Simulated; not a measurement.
# r2SCAN0/3-21G run of BH3 (borane)

Aim: the electronic atomisation energy of BH3 (borane) at r2SCAN0/3-21G, from 3 runs. 

Program for the calculation: unnamed code.

54 further runs of the same task are left out: 54 set aside as unsound or not needed.

### Step 1. The system as given

The species is BH3 (4 atoms), meant as a singlet with charge 0. SMILES: `B`. The shape is that of a PBE0-D4/def2-TZVP optimisation.

Bond lengths: B1–H2 1.193 Å, B1–H3 1.193 Å, B1–H4 1.193 Å. Angles: H2–B1–H3 120.0°, H2–B1–H4 120.0°, H3–B1–H4 120.0°.

### Step 2. A single-point energy at r2SCAN0/3-21G

Contents of in.yaml:

```yaml
crystal:
  periodic: [false, false, false]
  atoms:
    - {symbol: B, position_ang: [0.013900, -0.015100, -0.005100]}
    - {symbol: H, position_ang: [0.982200, 0.381700, 0.568800]}
    - {symbol: H, position_ang: [-0.276200, -1.171800, 0.043000]}
    - {symbol: H, position_ang: [-0.664400, 0.744900, -0.626900]}
basis:
  gaussian: {orbitals: 3-21G.json}
hamiltonian: {xc: {name: r2SCAN0}}
accuracy: high
```

The basis set 3-21G is read from a file made from the Basis Set Exchange's data (not shown).

Run with:

```sh
dft run in.yaml --threads 1 --pin off --max-ram 2610MiB --events-out events.jsonl --progress --plain --runs-dir runs
```

Log:

```text
Warning: RAYON_NUM_THREADS=1 ignored (pool sized by the plan → 1); use --threads N
Functional definition: r2SCAN0
  name "r2SCAN0"
  parameter a = 0.25
  parameter k0 = 0.174
  parameter k1 = 0.065
  parameter a1 = 4.9479
  exchange = (1 - a)*r2scan_x(k0 = k0, k1 = k1, a1 = a1) + a*exact_x
  correlation = r2scan_c
294 factors; integrals over basis functions are off by at most 3.4e-9 eV
mean field evaluation 1: about -718.9801 eV, gradient 6.8e0 eV
mean field evaluation 2: about -719.1158 eV, gradient 2.9e0 eV
mean field evaluation 4: about -719.1441 eV, gradient 3.0e-1 eV
mean field evaluation 8: about -719.1148 eV, gradient 7.9e-4 eV
mean field -719.11480790 eV, -26.4269817569 hartree, gradient 2.0e-8 eV, S^2 0.000000; 0 other end points of the search recorded, 0 dependent functions left out
reference -719.11480820 eV, -26.4269817680 hartree; 4, 4 occupied and 11, 11 virtual orbitals, 294 factors
Total energy: -719.11480820 eV, -26.4269817680 hartree
```

Run time: 1.1 s. Hardware: 1 thread of Arm Neoverse V1, shared host; peak memory 0.097 GiB.

### Step 3. The B atom at the same level

Contents of input.yaml:

```yaml
crystal:
  periodic: [false, false, false]
  atoms:
    - {symbol: B, position_ang: [0.000000, 0.000000, 0.000000]}
basis:
  gaussian:
    orbitals: 3-21G.json
accuracy: high
hamiltonian:
  xc: {name: r2SCAN0}
magnetization:
  spin_polarized: true
  initial_magnetization: 1
```

The basis set 3-21G is read from a file made from the Basis Set Exchange's data (not shown).

Run with:

```sh
dft run input.yaml --threads 1 --pin off --max-ram 2610MiB --events-out events.jsonl --progress --plain --runs-dir runs
```

Log:

```text
Warning: RAYON_NUM_THREADS=1 ignored (pool sized by the plan → 1); use --threads N
[... 8 set-up lines as earlier in the session ...]
42 factors; integrals over basis functions are off by at most 2.1e-9 eV
mean field evaluation 1: about -666.5394 eV, gradient 1.3e0 eV
mean field evaluation 2: about -666.5612 eV, gradient 2.5e-1 eV
mean field evaluation 4: about -666.5622 eV, gradient 2.9e-2 eV
mean field evaluation 8: about -666.5622 eV, gradient 9.8e-5 eV
mean field evaluation 16: about -666.5622 eV, gradient 9.6e-9 eV
mean field -666.56215496 eV, -24.4957073829 hartree, gradient 9.6e-9 eV, S^2 0.750283; 1 other end points of the search recorded, 0 dependent functions left out
reference -666.56215569 eV, -24.4957074094 hartree; 3, 2 occupied and 6, 7 virtual orbitals, 42 factors
Total energy: -666.56215569 eV, -24.4957074094 hartree
```

Run time: 0.89 s. Hardware: 1 thread of Arm Neoverse V1, shared host; peak memory 0.096 GiB.

### Step 4. The H atom

Contents of run.yaml:

```yaml
crystal:
  periodic: [false, false, false]
  atoms:
    - {symbol: H, position_ang: [0.000000, 0.000000, 0.000000]}
basis:
  gaussian: {orbitals: 3-21G.json}
magnetization: {spin_polarized: true, initial_magnetization: 1}
hamiltonian: {xc: {name: r2SCAN0}}
accuracy: high
```

The basis set 3-21G is read from a file made from the Basis Set Exchange's data (not shown).

Run the same way, it converges to -0.49577 Eh (log not shown).

### Step 5. What came out

Level: r2SCAN0/3-21G.

```
                     quantity         value
       molecule: total energy  -26.42698 Eh
         B atom: total energy  -24.49571 Eh
                 B atom: ⟨S²⟩         0.750
         H atom: total energy   -0.49577 Eh
                 H atom: ⟨S²⟩         0.750
electronic atomisation energy     12.081 eV
```

In words: Taking the molecule apart into free atoms costs 12.08 eV (279 kcal/mol), before zero-point energy and without spin-orbit coupling. The basis has no polarisation functions, which makes bonds too weak.
